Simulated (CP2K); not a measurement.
**GFN2-xTB run of GeHBr (SMILES [GeH][Br])**

Aim: the vertical electron affinity of GeHBr at GFN2-xTB, from 2 runs. 

The results are computed with CP2K 2026.2.

1 further run of the same task is left out (set aside as unsound or not needed).

### Step 1. The system as given

GeHBr: 3 atoms, total charge 0, spin state singlet. As SMILES, `[GeH][Br]`. The shape is that of a PBE0-D4/def2-TZVP optimisation.

Bond lengths: Ge1–Br2 2.339 Å, Ge1–H3 1.598 Å. Angles: Br2–Ge1–H3 93.3°.

### Step 2. Energy and forces at GFN2-xTB

Contents of calc.inp:

```
&GLOBAL
 PROJECT_NAME calc
 RUN_TYPE ENERGY_FORCE
 PRINT_LEVEL MEDIUM
&END GLOBAL

&FORCE_EVAL
 METHOD QUICKSTEP
 &DFT
  &QS
   METHOD XTB
   EPS_DEFAULT 1.0E-10
   &XTB
    GFN_TYPE TBLITE
    &TBLITE
     METHOD GFN2
    &END TBLITE
    CHECK_ATOMIC_CHARGES F
   &END XTB
  &END QS
  ! cluster boundary conditions
  &POISSON
   PERIODIC NONE
   POISSON_SOLVER ANALYTIC
  &END POISSON
  ! self-consistent field
  &SCF
   SCF_GUESS ATOMIC
   EPS_SCF 1.0E-07
   MAX_SCF 150
   ADDED_MOS 4
   &DIAGONALIZATION
    ALGORITHM STANDARD
   &END DIAGONALIZATION
   &MIXING
    METHOD DIRECT_P_MIXING
    ALPHA 0.4
   &END MIXING
   &SMEAR ON
    METHOD FERMI_DIRAC
    ELECTRONIC_TEMPERATURE [K] 300
   &END SMEAR
  &END SCF
  ! extra output
  &PRINT
   &MOMENTS
    PERIODIC F
    REFERENCE COM
    MAX_MOMENT 1
   &END MOMENTS
   &MO ON
    ENERGIES T
    OCCUPATION_NUMBERS T
    NDIGITS 6
    &EACH
     QS_SCF 0
    &END EACH
    ADD_LAST NUMERIC
   &END MO
   &HIRSHFELD OFF
   &END HIRSHFELD
  &END PRINT
 &END DFT
 ! structure
 &SUBSYS
  ! vacuum box
  &CELL
   ABC 9.7 10.3 9.2
   PERIODIC NONE
  &END CELL
  &COORD
   Ge     5.394600     4.011450     4.747650
   Br     5.708800     6.288550     5.179550
   H      3.991200     4.249150     4.020450
  &END COORD
 &END SUBSYS
 ! extra output
 &PRINT
  &FORCES ON
  &END FORCES
 &END PRINT
&END FORCE_EVAL
```

Started as:

```bash
$ OMP_NUM_THREADS=1 cp2k.psmp calc.inp > calc.out
```

Standard output (excerpt; [...] marks lines left out):

```text
CP2K| version string:                                       CP2K version 2026.2
[...]
 GLOBAL| Method name                                                        CP2K
[...]
 GLOBAL| Run type                                                   ENERGY_FORCE
[...]
                             - Atoms:                                          3
[...]
                             - Spherical basis functions:                     19
[...]
 Number of electrons:                                                         12
[...]
  *** SCF run converged in    21 steps ***
[...]
  Fermi energy:                                                -0.33048911957607
[...]
 TB_DIPOLE| Moment [Debye]          0.69751047      -2.23370765       0.11713622
 TB_DIPOLE| Derivative [a.u.]       0.00000000       0.00000000       0.00000000
[...]
 ENERGY| Total FORCE_EVAL ( QS ) energy [hartree]             -6.580468243401519
 FORCES| Atomic forces [hartree/bohr]
 FORCES|   Atom     x               y               z               |f|
 FORCES|      1  9.70211097E-03  7.52063575E-04  5.30394518E-03   1.10827971E-02
 FORCES|      2 -1.24156207E-03 -3.43134527E-03 -1.06385425E-03   3.80097259E-03
 FORCES|      3 -8.46054890E-03  2.67928170E-03 -4.24009093E-03   9.83553808E-03
 FORCES| Sum     1.73472348E-18 -1.56125113E-17 -2.60208521E-18
 FORCES| Total atomic force                                       1.59226449E-17
[...]
```

Wall time 0.28 s (1 thread of Arm Neoverse V1, shared host).

### Step 3. The doublet anion, same level

Contents of job.inp:

```
&GLOBAL
    PROJECT job
    RUN_TYPE ENERGY_FORCE
    PRINT_LEVEL MEDIUM
&END GLOBAL

&FORCE_EVAL
    METHOD QUICKSTEP
    &DFT
        CHARGE -1
        MULTIPLICITY 2
        UKS T
        &QS
            METHOD XTB
            EPS_DEFAULT 1.0E-10
            &XTB
                GFN_TYPE TBLITE
                &TBLITE
                    METHOD GFN2
                &END TBLITE
                CHECK_ATOMIC_CHARGES F
            &END XTB
        &END QS
        # cluster boundary conditions
        &POISSON
            PERIODIC NONE
            POISSON_SOLVER ANALYTIC
        &END POISSON
        &SCF
            SCF_GUESS ATOMIC
            EPS_SCF 1.0E-07
            MAX_SCF 150
            ADDED_MOS 2
            &DIAGONALIZATION
                ALGORITHM STANDARD
            &END DIAGONALIZATION
            &MIXING
                METHOD DIRECT_P_MIXING
                ALPHA 0.4
            &END MIXING
            &SMEAR ON
                METHOD FERMI_DIRAC
                ELECTRONIC_TEMPERATURE [K] 300
            &END SMEAR
        &END SCF
        &PRINT
            &MOMENTS
                PERIODIC F
                REFERENCE COM
                MAX_MOMENT 1
            &END MOMENTS
            &MO ON
                ENERGIES T
                OCCUPATION_NUMBERS T
                NDIGITS 6
                &EACH
                    QS_SCF 0
                &END EACH
                ADD_LAST NUMERIC
            &END MO
            &HIRSHFELD OFF
            &END HIRSHFELD
        &END PRINT
    &END DFT
    # structure
    &SUBSYS
        &CELL
            ABC [angstrom] 9.7 10.3 9.2
            PERIODIC NONE
        &END CELL
        &COORD
            Ge     5.394600     4.011450     4.747650
            Br     5.708800     6.288550     5.179550
            H      3.991200     4.249150     4.020450
        &END COORD
    &END SUBSYS
    &PRINT
        &FORCES ON
        &END FORCES
    &END PRINT
&END FORCE_EVAL
```

Started as:

```bash
$ OMP_NUM_THREADS=1 cp2k.psmp job.inp > job.out
```

Standard output (excerpt; [...] marks lines left out):

```text
CP2K| version string:                                       CP2K version 2026.2
[...]
 GLOBAL| Method name                                                        CP2K
[...]
 GLOBAL| Run type                                                   ENERGY_FORCE
[...]
                             - Atoms:                                          3
[...]
                             - Spherical basis functions:                     19
[...]
 Number of electrons:                                                          7
[...]
  *** SCF run converged in    15 steps ***
[...]
  Fermi energy:                                                -0.00830617889312
[...]
 TB_DIPOLE| Moment [Debye]          2.28588086      -1.27519875       1.08193102
 TB_DIPOLE| Derivative [a.u.]       0.00000000       0.00000000       0.00000000
[...]
 ENERGY| Total FORCE_EVAL ( QS ) energy [hartree]             -6.740493585244291
 FORCES| Atomic forces [hartree/bohr]
 FORCES|   Atom     x               y               z               |f|
 FORCES|      1  1.70534987E-02 -3.58527928E-02  5.03008874E-03   4.00193248E-02
 FORCES|      2  3.49575495E-03  3.10849064E-02  5.46926365E-03   3.17553862E-02
 FORCES|      3 -2.05492536E-02  4.76788640E-03 -1.04993524E-02   2.35635516E-02
 FORCES| Sum    -6.93889390E-18 -6.93889390E-18  3.46944695E-18
 FORCES| Total atomic force                                       1.04083409E-17
[...]
```

It took 0.28 s on 1 thread of Arm Neoverse V1, shared host.

### Step 4. Outcome

At GFN2-xTB:

| quantity | value |
| --- | --- |
| singlet GeHBr: total energy | -6.58047 Eh |
| singlet GeHBr: dipole moment (from atomic charges alone) | 2.34 D |
| singlet GeHBr: HOMO energy | -11.05 eV |
| singlet GeHBr: LUMO energy | -8.08 eV |
| singlet GeHBr: HOMO–LUMO gap | 2.97 eV |
| singlet GeHBr: largest force on an atom | 0.570 eV/Å |
| doublet anion: total energy | -6.74049 Eh |
| doublet anion: HOMO energy (highest over α and β) | -0.60 eV |
| doublet anion: LUMO energy (lowest over α and β) | 0.15 eV |
| doublet anion: largest force on an atom | 2.058 eV/Å |
| vertical electron affinity (to the doublet anion) | 4.355 eV |

**Reading.** At fixed nuclei the extra electron is bound by 4.35 eV (100 kcal/mol). The largest force (singlet GeHBr) is 0.57 eV/Å: the shape isn't a stationary point for this species at this level. A minimal valence basis can't be trusted even for the sign of an electron affinity. xTB total energies overstate such differences by several eV unless an empirical shift is taken off; none is applied here. The dipole (singlet GeHBr) comes from point charges on the atoms alone, without atomic dipoles, so it is partial.
